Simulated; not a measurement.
# 8 HCOOH in a periodic box: molecular dynamics

The plan is to see how the packed molecules move, order and perhaps react. The start is relaxed first. Runs: 250 steps of 0.5 fs under a Langevin thermostat at 350 K; 260 steps of 0.5 fs under a Langevin thermostat and barostat at 350 K and 5 GPa. The molecules were packed at random to 1.213 g/cm³.

All numbers below are computed with an electronic-structure code (DFT PBE+D3(BJ), plane waves, PAW, scalar-relativistic, no spin polarisation).

**1. Starting point**

The cell holds 40 atoms (C8H16O16): a = 7.958 Å, b = 7.958 Å, c = 7.958 Å, α = 90.00°, β = 90.00°, γ = 90.00°.

Its coordinates follow in the input file.

**2. Preparing the start**

Input file input.yaml:

```yaml
accuracy: low
crystal:
  lattice:
    - [7.958114, 0.0, 0.0]
    - [0.0, 7.958114, 0.0]
    - [0.0, 0.0, 7.958114]
  atoms:
    - { symbol: O, position: [0.0924926, 0.4345586, 0.2734697] }
    - { symbol: C, position: [0.0055233, 0.5735403, 0.2296699] }
    - { symbol: O, position: [0.0198153, 0.6477963, 0.0974111] }
    - { symbol: H, position: [0.1661668, 0.4090476, 0.1781132] }
    - { symbol: H, position: [-0.07965, 0.6084378, 0.332147] }
    - { symbol: O, position: [0.4198426, 0.5006737, 0.7306381] }
    - { symbol: C, position: [0.5698415, 0.4874117, 0.6523922] }
    - { symbol: O, position: [0.7000118, 0.5496221, 0.7013428] }
    - { symbol: H, position: [0.4398275, 0.5689278, 0.8312043] }
    - { symbol: H, position: [0.5553552, 0.411846, 0.5381387] }
    - { symbol: O, position: [0.3830926, 0.1154518, 0.6123754] }
    - { symbol: C, position: [0.3890527, 0.0225365, 0.4704979] }
    - { symbol: O, position: [0.4138986, 0.0776329, 0.3306492] }
    - { symbol: H, position: [0.4025735, 0.2319924, 0.5775853] }
    - { symbol: H, position: [0.3679688, -0.1099769, 0.5016357] }
    - { symbol: O, position: [1.0580428, -0.0321482, 0.3830196] }
    - { symbol: C, position: [0.9515199, 0.0771953, 0.3088925] }
    - { symbol: O, position: [0.986616, 0.1678627, 0.1915967] }
    - { symbol: H, position: [1.1649898, -0.02159, 0.322833] }
    - { symbol: H, position: [0.8288597, 0.0710363, 0.3712658] }
    - { symbol: O, position: [0.0606294, 0.6498948, 0.7283211] }
    - { symbol: C, position: [0.1867143, 0.7082642, 0.630886] }
    - { symbol: O, position: [0.1961195, 0.690596, 0.4798563] }
    - { symbol: H, position: [-0.0175669, 0.5927774, 0.6521995] }
    - { symbol: H, position: [0.2787924, 0.7738471, 0.7095906] }
    - { symbol: O, position: [0.7916992, 0.8896693, 0.8888264] }
    - { symbol: C, position: [0.6262766, 0.925694, 0.9004695] }
    - { symbol: O, position: [0.5175604, 0.8265123, 0.939895] }
    - { symbol: H, position: [0.8027504, 0.7705686, 0.9182282] }
    - { symbol: H, position: [0.6059357, 1.0581927, 0.8687797] }
    - { symbol: O, position: [0.8701786, 0.203401, 0.6797109] }
    - { symbol: C, position: [0.9663814, 0.3227921, 0.606987] }
    - { symbol: O, position: [1.1175831, 0.3151338, 0.5899574] }
    - { symbol: H, position: [0.9473151, 0.113623, 0.7137908] }
    - { symbol: H, position: [0.886502, 0.4272485, 0.5659748] }
    - { symbol: O, position: [0.6308468, 0.5577566, 0.1131925] }
    - { symbol: C, position: [0.6173691, 0.4000736, 0.0519356] }
    - { symbol: O, position: [0.4869884, 0.3226627, 0.0371362] }
    - { symbol: H, position: [0.5163203, 0.5931943, 0.1414664] }
    - { symbol: H, position: [0.7423902, 0.3533532, 0.0178645] }
basis:
  ecutwfc: 420.0
kpoints:
  mp_grid: { grid: [1, 1, 1] }
hamiltonian:
  xc: pbe
  dispersion: d3bj
scf:
  occupations: { method: fermi_dirac, width: 0.02 }
  lower_state_search: "off"
relax:
  f_tol: 0.3
  max_steps: 15
  adjacent_minimum: "off"
```

Started as:

```
$ dft run input.yaml --threads 1 --pin off --max-ram 3072MiB --backend cpu --events-out ev --progress --plain --runs-dir out
```

Standard output, shortened:

```text
Warning: RAYON_NUM_THREADS=1 ignored (pool sized by the plan → 1); use --threads N
[...]
Pseudopotentials: kind: paw
Pseudopotential: O, paw, valence charge 6, recommended cutoff 420 eV (normal), O.paw
Pseudopotential: C, paw, valence charge 4, recommended cutoff 420 eV (normal), C.paw
Pseudopotential: H, paw, valence charge 1, recommended cutoff 420 eV (normal), H.paw
Functional definition: PBE
[...]
Crystal: 40 atoms, lattice volume = 504.000 Å³
Basis set: ecut = 420 eV, 9795 PW (Γ), exchange–correlation on 108×108×108 points (8 copies of the dense FFT grid, shifted against one another)
Bands: 112, of which v1, the nominal top of the filled ones, is band 72 counted from 1 (71 counted from 0)
Symmetry: 1 space group operations
Space group: P1 (ITA 1), of the structure as read, at distance tolerance 8.0e-5 Å
k-points: 1
[...]
SCF iter   1: F=—  HF=-11334.488856 eV  |F-HF|=—  |Δ(HF+E_count)|=         —  Δρ=4.98e-3  dr2=1.30e-1  ethr=1.77e-3  ⟨swp⟩=6.0  Hψ=500  notcnv=0  defer=7
[...]
relax step   1: F+E_penalty+E_count = -11334.45549710 eV  Δ(F+E_penalty+E_count) = +0.000e0 eV  max|allowed force component| = 1.335e0 eV/Å  Δτ_max = 0.0000 Å  (6 SCF iters, dr2 threshold 1.00e-4 eV, accepted)
[...]
relax step   6: F+E_penalty+E_count = -11336.32267652 eV  Δ(F+E_penalty+E_count) = -2.409e-1 eV  max|allowed force component| = 8.067e-1 eV/Å  Δτ_max = 0.1947 Å  (6 SCF iters, dr2 threshold 1.00e-4 eV, accepted)
[...]
relax step   7: F+E_penalty+E_count = -11336.51268136 eV  Δ(F+E_penalty+E_count) = -1.900e-1 eV  max|allowed force component| = 5.640e-1 eV/Å  Δτ_max = 0.1949 Å  (6 SCF iters, dr2 threshold 1.00e-4 eV, accepted)
[...]
```

**3. The output, continued: start relaxed**

The log, continued:

```text
relax step   8: F+E_penalty+E_count = -11336.69787370 eV  Δ(F+E_penalty+E_count) = -1.852e-1 eV  max|allowed force component| = 4.903e-1 eV/Å  Δτ_max = 0.2000 Å  (7 SCF iters, dr2 threshold 1.00e-4 eV, accepted)
preconditioner: auto → Resta (q_TF=auto, 2.214 Å⁻¹)  ε∞=2.4  [insulator: Δε(μ)=4.493 eV  Ē_g=16.762 eV  σ=0.020 eV  W_gap=1.00  n_scr=80 (ndim 8)  ℏωp=19.8 eV  f_vac=0.280  D(μ)=0.00/eV (n_scr^D=0)  ε∞_Penn≈2.4]
relax step   9: F+E_penalty+E_count = -11336.81517600 eV  Δ(F+E_penalty+E_count) = -1.173e-1 eV  max|allowed force component| = 5.386e-1 eV/Å  Δτ_max = 0.1948 Å  (6 SCF iters, dr2 threshold 1.00e-4 eV, accepted)
preconditioner: auto → Resta (q_TF=auto, 2.214 Å⁻¹)  ε∞=2.4  [insulator: Δε(μ)=4.477 eV  Ē_g=16.809 eV  σ=0.020 eV  W_gap=1.00  n_scr=80 (ndim 8)  ℏωp=19.8 eV  f_vac=0.284  D(μ)=0.00/eV (n_scr^D=0)  ε∞_Penn≈2.4]
relax step  10: F+E_penalty+E_count = -11336.96038500 eV  Δ(F+E_penalty+E_count) = -1.452e-1 eV  max|allowed force component| = 2.239e-1 eV/Å  Δτ_max = 0.2000 Å  (6 SCF iters, dr2 threshold 1.00e-4 eV, accepted)
preconditioner: auto → Resta (q_TF=auto, 2.214 Å⁻¹)  ε∞=2.4  [insulator: Δε(μ)=4.523 eV  Ē_g=16.790 eV  σ=0.020 eV  W_gap=1.00  n_scr=80 (ndim 8)  ℏωp=19.8 eV  f_vac=0.282  D(μ)=0.00/eV (n_scr^D=0)  ε∞_Penn≈2.4]
relax step  11: F+E_penalty+E_count = -11336.96039366 eV  Δ(F+E_penalty+E_count) = -8.664e-6 eV  max|allowed force component| = 2.245e-1 eV/Å  Δτ_max = 0.0000 Å  (5 SCF iters, accepted)
preconditioner: auto → Resta (q_TF=auto, 2.214 Å⁻¹)  ε∞=2.4  [insulator: Δε(μ)=4.481 eV  Ē_g=16.799 eV  σ=0.020 eV  W_gap=1.00  n_scr=80 (ndim 8)  ℏωp=19.8 eV  f_vac=0.283  D(μ)=0.00/eV (n_scr^D=0)  ε∞_Penn≈2.4]
relax step  12: F+E_penalty+E_count = -11337.07630774 eV  Δ(F+E_penalty+E_count) = -1.159e-1 eV  max|allowed force component| = 5.727e-1 eV/Å  Δτ_max = 0.1942 Å  (10 SCF iters, accepted)
preconditioner: auto → Resta (q_TF=auto, 2.214 Å⁻¹)  ε∞=2.4  [insulator: Δε(μ)=4.487 eV  Ē_g=16.818 eV  σ=0.020 eV  W_gap=1.00  n_scr=80 (ndim 8)  ℏωp=19.8 eV  f_vac=0.284  D(μ)=0.00/eV (n_scr^D=0)  ε∞_Penn≈2.4]
relax step  13: F+E_penalty+E_count = -11337.16488154 eV  Δ(F+E_penalty+E_count) = -8.857e-2 eV  max|allowed force component| = 7.402e-1 eV/Å  Δτ_max = 0.1945 Å  (7 SCF iters, dr2 threshold 1.00e-4 eV, accepted)
preconditioner: auto → Resta (q_TF=auto, 2.214 Å⁻¹)  ε∞=2.4  [insulator: Δε(μ)=4.508 eV  Ē_g=16.804 eV  σ=0.020 eV  W_gap=1.00  n_scr=80 (ndim 8)  ℏωp=19.8 eV  f_vac=0.284  D(μ)=0.00/eV (n_scr^D=0)  ε∞_Penn≈2.4]
relax step  14: F+E_penalty+E_count = -11337.24055327 eV  Δ(F+E_penalty+E_count) = -7.567e-2 eV  max|allowed force component| = 6.364e-1 eV/Å  Δτ_max = 0.1947 Å  (6 SCF iters, dr2 threshold 1.00e-4 eV, accepted)
preconditioner: auto → Resta (q_TF=auto, 2.214 Å⁻¹)  ε∞=2.4  [insulator: Δε(μ)=4.436 eV  Ē_g=16.822 eV  σ=0.020 eV  W_gap=1.00  n_scr=80 (ndim 8)  ℏωp=19.8 eV  f_vac=0.282  D(μ)=0.00/eV (n_scr^D=0)  ε∞_Penn≈2.4]
relax step  15: F+E_penalty+E_count = -11337.33812351 eV  Δ(F+E_penalty+E_count) = -9.757e-2 eV  max|allowed force component| = 5.380e-1 eV/Å  Δτ_max = 0.2000 Å  (7 SCF iters, dr2 threshold 1.00e-4 eV, accepted)
preconditioner: auto → Resta (q_TF=auto, 2.214 Å⁻¹)  ε∞=2.4  [insulator: Δε(μ)=4.481 eV  Ē_g=16.852 eV  σ=0.020 eV  W_gap=1.00  n_scr=80 (ndim 8)  ℏωp=19.8 eV  f_vac=0.283  D(μ)=0.00/eV (n_scr^D=0)  ε∞_Penn≈2.4]
relax step  16: F+E_penalty+E_count = -11337.41841160 eV  Δ(F+E_penalty+E_count) = -8.029e-2 eV  max|allowed force component| = 2.697e-1 eV/Å  Δτ_max = 0.1953 Å  (9 SCF iters, accepted)
Free energy (F): -11337.418412 eV
Harris-Foulkes:  -11337.418412 eV  (|F-HF|=2.33e-8)
Internal energy: -11337.418412 eV  (E = F + TS)
E sigma→0 (E₀):  -11337.418412 eV
Fermi energy:    0.844908 eV
--- Per-component energies (eV) ---
  E_band       = -1378.097681
  E_kinetic    = 3721.625046
  E_local      = -11904.157294  (includes V_loc(G=0)·N_el)
  E_nonlocal   = 1016.983519
  E_hartree    = 4281.395309
  E_xc         = -1684.345868
  E_vxc        = -2134.230867  (∫ρ·V_xc dr)
  E_paw        = -3336.243728  (= ΣΔE_a)
  E_vpaw       = -641.127786  (= ΣTr[D̂ρ^β])
  E_aug_tail   = 0.019816  (compensation charges beyond the density's cutoff)
  E_ewald      = -3430.909803
  E_disp       = -1.785408  (pairwise vdW)
  E_smearing   = -0.000000  (= −TS)
  E_closure    = -0.000000  (closes the sum)
  Σ components = -11337.418412   (vs F -11337.418412, Δ=0.00e0)
--- Forces (eV/Å), atoms counted from 1 ---
  atom   1  O     -0.02242455    -0.12075814    -0.14382476
  atom   2  C     -0.16442863     0.19122866    -0.12313540
  atom   3  O      0.13113045    -0.05711152     0.26969194
  atom   4  H     -0.00030473     0.01839988     0.06393069
  atom   5  H      0.02742288    -0.03853494    -0.08636193
  atom   6  O      0.07417342     0.06203858    -0.02618165
  atom   7  C      0.00740324    -0.00818784     0.01793158
  atom   8  O     -0.01250810    -0.04605694    -0.01783045
  atom   9  H     -0.04441895    -0.04174931     0.00294124
  atom  10  H      0.03059373     0.04559481     0.01261706
  atom  11  O     -0.00607642    -0.03858300    -0.07997555
  atom  12  C      0.10584609     0.05782526     0.09817314
  atom  13  O     -0.05876455    -0.03026393    -0.02272912
  atom  14  H      0.00132610     0.01550532     0.00192167
  atom  15  H     -0.05190713    -0.00816784    -0.02084097
  atom  16  O     -0.04841278     0.00770723    -0.03549362
  atom  17  C     -0.01807011     0.06160320     0.04875353
  atom  18  O      0.03209225    -0.07643928     0.01200601
  atom  19  H      0.03525481     0.00405883    -0.01529748
  atom  20  H      0.03908510    -0.00264563    -0.03318976
  atom  21  O      0.08790147    -0.05727166    -0.02746888
  atom  22  C      0.05691075    -0.07961145    -0.04024996
  atom  23  O     -0.14477584     0.14131881     0.18307607
  atom  24  H     -0.00552194    -0.00492854    -0.02533507
  atom  25  H     -0.05746053    -0.02489437    -0.06657455
[...]
  atom  26  O     -0.09300198    -0.06838987    -0.00161010
  atom  27  C     -0.10687012    -0.15809876    -0.11601285
  atom  28  O      0.19260468     0.22771670     0.10632356
  atom  29  H     -0.01186233     0.05336604     0.02026475
  atom  30  H     -0.00940379    -0.04917582     0.00614575
  atom  31  O      0.18270600     0.01727696    -0.05667748
  atom  32  C      0.05670407    -0.01022988     0.01781633
  atom  33  O     -0.19483431     0.01274159     0.00268003
  atom  34  H      0.01694984     0.04922957     0.01697794
  atom  35  H      0.02237445    -0.03626577     0.02060233
  atom  36  O     -0.02868683    -0.20448807    -0.23331307
  atom  37  C     -0.02867545     0.16537582     0.07622596
  atom  38  O      0.14712850     0.08011028     0.12242792
  atom  39  H      0.08242325    -0.11924854    -0.01387343
  atom  40  H     -0.22155746     0.07016586     0.08523548
  max |Σ_I F_I| component: 2.33e-4 eV/Å
--- Relaxed structure (16 steps of the walk, 16 accepted, 0 SCFs on fresh bases) ---
  F+E_penalty+E_count = -11337.41841160 eV   max|allowed force component| = 2.697e-1 eV/Å
  atoms:
    - { symbol: O, position: [0.137891069235624, 0.5095571008564942, 0.20011335880835263] }
    - { symbol: C, position: [0.0005856379209480002, 0.5969348153524004, 0.16543488105267182] }
    - { symbol: O, position: [-0.06888638828679965, 0.6021209341432807, 0.027542748674905835] }
    - { symbol: H, position: [0.17839041985740234, 0.4394365835092079, 0.10363342222669371] }
    - { symbol: H, position: [-0.04313188263069761, 0.6656535013841404, 0.27803656850463976] }
    - { symbol: O, position: [0.5611954747509323, 0.4855923075520519, 0.7035272597397956] }
    - { symbol: C, position: [0.6670868970474798, 0.5022503687246308, 0.5780909968048077] }
    - { symbol: O, position: [0.7536326175289904, 0.6260892641907349, 0.5460799220150586] }
    - { symbol: H, position: [0.5555830161866162, 0.5910500976900285, 0.774106182068988] }
    - { symbol: H, position: [0.668933085482153, 0.38753361568399325, 0.5000344642726409] }
    - { symbol: O, position: [0.46360398451772716, 0.04718261485216327, 0.5902125802187471] }
    - { symbol: C, position: [0.4718515621006087, -0.012399099578325204, 0.4353612271637884] }
    - { symbol: O, position: [0.3808608987881521, 0.025546295879618177, 0.3169420891954906] }
    - { symbol: H, position: [0.3623747018523503, 0.12089161794198909, 0.6088330936755745] }
    - { symbol: H, position: [0.5770410232185069, -0.10272558005525403, 0.4241984156488535] }
    - { symbol: O, position: [1.0372140719294785, 0.017109423512031645, 0.33563325494931434] }
    - { symbol: C, position: [0.9265965285156506, 0.10036921619439454, 0.2411925904949192] }
    - { symbol: O, position: [0.9565130282416536, 0.19685145077926403, 0.12666215926437183] }
    - { symbol: H, position: [1.1567242159693045, 0.042485332399055484, 0.30610539845582974] }
    - { symbol: H, position: [0.797585103703491, 0.06994800837952247, 0.2840109585177474] }
    - { symbol: O, position: [-0.005645426172501511, 0.8126954870810327, 0.7049881045511014] }
    - { symbol: C, position: [0.15145216452457336, 0.7695949274303009, 0.6625663282600635] }
    - { symbol: O, position: [0.1913531280642439, 0.6744573505626367, 0.5490985095055648] }
    - { symbol: H, position: [-0.08847292895572129, 0.7472420434647282, 0.6376025524473702] }
    - { symbol: H, position: [0.24298166449640637, 0.8320607447153943, 0.7464493728620075] }
    - { symbol: O, position: [0.739090551692657, 0.8726714650878235, 1.0022487881840052] }
    - { symbol: C, position: [0.5806255046825304, 0.8709623203592042, 0.9534086389746708] }
    - { symbol: O, position: [0.5031657929533665, 0.7497457756670138, 0.8966712216333821] }
    - { symbol: H, position: [0.7966109234733789, 0.758274367531978, 0.997326430273726] }
    - { symbol: H, position: [0.5210096050700164, 0.9954443020225003, 0.9692375309295221] }
    - { symbol: O, position: [0.9048932396200976, 0.22153240729770562, 0.7425007870055125] }
    - { symbol: C, position: [1.050920180096004, 0.25584306281617536, 0.6678417955757958] }
    - { symbol: O, position: [1.1832988281015777, 0.18452361136578363, 0.6976338210344258] }
    - { symbol: H, position: [0.9227903502501588, 0.13195329774544154, 0.8260212127387196] }
    - { symbol: H, position: [1.0369613273573992, 0.35925911992548504, 0.5761455011959971] }
    - { symbol: O, position: [0.49978517836194386, 0.5087402339473656, 0.22930482770623373] }
    - { symbol: C, position: [0.50110711031937, 0.39331791499586644, 0.10481930531135852] }
    - { symbol: O, position: [0.37793864118518133, 0.33866720863515554, 0.03199506930703527] }
    - { symbol: H, position: [0.38280159138723685, 0.5441082976206634, 0.2524001476586769] }
    - { symbol: H, position: [0.6323145075625078, 0.3545380923363232, 0.07593498309163982] }
```

Run time: 58 s. Hardware: 1 thread of Arm Neoverse V2, shared host; peak memory 0.48 GiB.

The steps of the relaxation:

```csv
step,energy from step 1 (eV/cell),largest force component (eV/Å)
1,0.0000,1.3345
2,-0.6082,0.9016
3,-0.9865,1.4053
4,-1.3077,1.0432
5,-1.6263,0.6928
6,-1.8672,0.8067
7,-2.0572,0.5640
8,-2.2424,0.4903
9,-2.3597,0.5386
10,-2.5049,0.2239
11,-2.5049,0.2245
12,-2.6208,0.5727
13,-2.7094,0.7402
14,-2.7851,0.6364
15,-2.8826,0.5380
16,-2.9629,0.2697
```

Step 1 is the start. Step 11 solves the same geometry again.

Largest move: H15, 1.78 Å.

**4. Run 1**

250 steps of 0.5 fs under a Langevin thermostat at 350 K, from the relaxed start.

Input file input.yaml:

```yaml
accuracy: low
crystal:
  lattice:
    - [7.958114, 0.0, 0.0]
    - [0.0, 7.958114, 0.0]
    - [0.0, 0.0, 7.958114]
  atoms:
    - { symbol: O, position: [0.13789107, 0.5095571, 0.20011336] }
    - { symbol: C, position: [0.00058564, 0.59693482, 0.16543488] }
    - { symbol: O, position: [-0.06888639, 0.60212093, 0.02754275] }
    - { symbol: H, position: [0.17839042, 0.43943658, 0.10363342] }
    - { symbol: H, position: [-0.04313188, 0.6656535, 0.27803657] }
    - { symbol: O, position: [0.56119547, 0.48559231, 0.70352726] }
    - { symbol: C, position: [0.6670869, 0.50225037, 0.578091] }
    - { symbol: O, position: [0.75363262, 0.62608926, 0.54607992] }
    - { symbol: H, position: [0.55558302, 0.5910501, 0.77410618] }
    - { symbol: H, position: [0.66893309, 0.38753362, 0.50003446] }
    - { symbol: O, position: [0.46360398, 0.04718261, 0.59021258] }
    - { symbol: C, position: [0.47185156, -0.0123991, 0.43536123] }
    - { symbol: O, position: [0.3808609, 0.0255463, 0.31694209] }
    - { symbol: H, position: [0.3623747, 0.12089162, 0.60883309] }
    - { symbol: H, position: [0.57704102, -0.10272558, 0.42419842] }
    - { symbol: O, position: [1.03721407, 0.01710942, 0.33563325] }
    - { symbol: C, position: [0.92659653, 0.10036922, 0.24119259] }
    - { symbol: O, position: [0.95651303, 0.19685145, 0.12666216] }
    - { symbol: H, position: [1.15672422, 0.04248533, 0.3061054] }
    - { symbol: H, position: [0.7975851, 0.06994801, 0.28401096] }
    - { symbol: O, position: [-0.00564543, 0.81269549, 0.7049881] }
    - { symbol: C, position: [0.15145216, 0.76959493, 0.66256633] }
    - { symbol: O, position: [0.19135313, 0.67445735, 0.54909851] }
    - { symbol: H, position: [-0.08847293, 0.74724204, 0.63760255] }
    - { symbol: H, position: [0.24298166, 0.83206074, 0.74644937] }
    - { symbol: O, position: [0.73909055, 0.87267147, 1.00224879] }
    - { symbol: C, position: [0.5806255, 0.87096232, 0.95340864] }
    - { symbol: O, position: [0.50316579, 0.74974578, 0.89667122] }
    - { symbol: H, position: [0.79661092, 0.75827437, 0.99732643] }
    - { symbol: H, position: [0.52100961, 0.9954443, 0.96923753] }
    - { symbol: O, position: [0.90489324, 0.22153241, 0.74250079] }
    - { symbol: C, position: [1.05092018, 0.25584306, 0.6678418] }
    - { symbol: O, position: [1.18329883, 0.18452361, 0.69763382] }
    - { symbol: H, position: [0.92279035, 0.1319533, 0.82602121] }
    - { symbol: H, position: [1.03696133, 0.35925912, 0.5761455] }
    - { symbol: O, position: [0.49978518, 0.50874023, 0.22930483] }
    - { symbol: C, position: [0.50110711, 0.39331791, 0.10481931] }
    - { symbol: O, position: [0.37793864, 0.33866721, 0.03199507] }
    - { symbol: H, position: [0.38280159, 0.5441083, 0.25240015] }
    - { symbol: H, position: [0.63231451, 0.35453809, 0.07593498] }
basis:
  ecutwfc: 420.0
kpoints:
  mp_grid: { grid: [1, 1, 1] }
hamiltonian:
  xc: pbe
  dispersion: d3bj
scf:
  occupations: { method: fermi_dirac, width: 0.02 }
  lower_state_search: "off"
md:
  timestep: 0.5
  n_steps: 250
  ensemble: nvt_langevin
  temperature: 350.0
  initial_velocities: maxwell_boltzmann
  seed: 331130
  friction: 0.02
```

Started as:

```
$ dft run input.yaml --threads 1 --pin off --max-ram 3072MiB --backend cpu --events-out ev --progress --plain --runs-dir out
```

Standard output, shortened:

```text
Warning: md: disabling space-group detection — thermal motion breaks the input geometry's symmetry, so no spatial operation reduces the k-mesh or symmetrises the density; time reversal is kept, so that k and −k are solved as one point where they differ and the mesh holds both, and exact [...]
Warning: RAYON_NUM_THREADS=1 ignored (pool sized by the plan → 1); use --threads N
[...]
[... 3 set-up lines as earlier in the session ...]
[...]
Bands: 112, of which v1, the nominal top of the filled ones, is band 72 counted from 1 (71 counted from 0)
[... 1 set-up line as earlier in the session ...]
k-points: 1
[...]
SCF iter   1: F=—  HF=-11337.429858 eV  |F-HF|=—  |Δ(HF+E_count)|=         —  Δρ=4.18e-3  dr2=7.31e-2  ethr=1.77e-3  ⟨swp⟩=6.0  Hψ=491  notcnv=0  defer=5
[...]
md step     0: t =     0.00 fs  T =   341.2 K  F+E_penalty+E_count = -11337.41841160 eV  E_kin = 1.764399 eV  (9 SCF iters)
[...]
md step     6: t =     3.00 fs  T =   277.7 K  F+E_penalty+E_count = -11336.94523717 eV  E_kin = 1.436001 eV  (6 SCF iters)
md step     7: t =     3.50 fs  T =   264.2 K  F+E_penalty+E_count = -11336.89682979 eV  E_kin = 1.366085 eV  (6 SCF iters)
```

**5. The log goes on: dynamics from the start**

The log, continued, shortened:

```text
md step     8: t =     4.00 fs  T =   268.9 K  F+E_penalty+E_count = -11336.86435052 eV  E_kin = 1.390411 eV  (7 SCF iters)
[...]
md step    25: t =    12.50 fs  T =   309.9 K  F+E_penalty+E_count = -11336.84522358 eV  E_kin = 1.602551 eV  (6 SCF iters)
[...]
md step    42: t =    21.00 fs  T =   274.9 K  F+E_penalty+E_count = -11336.45204338 eV  E_kin = 1.421128 eV  (6 SCF iters)
[...]
  atom   3  O     -1.65715562     0.36682816    -1.55401818
  atom   4  H      0.24432550     0.40482869     0.36770461
  atom   5  H     -0.65804703     0.34019708    -0.48112354
  atom   6  O      0.65165426    -2.07132536    -1.89104362
  atom   7  C     -0.04308810     1.41687155     1.75166588
  atom   8  O     -0.13519024    -0.24836994    -0.28274543
[...]
--- MD trajectory: 250 steps, t = 0.0 → 125.0 fs ---
  final state: T = 289.0 K   F+E_penalty+E_count = -11336.06746296 eV   E_kin = 1.494277 eV
```

It took 12 min on 1 thread of Arm Neoverse V2, shared host; peak memory 0.5 GiB.

[end of part 1 of 3]
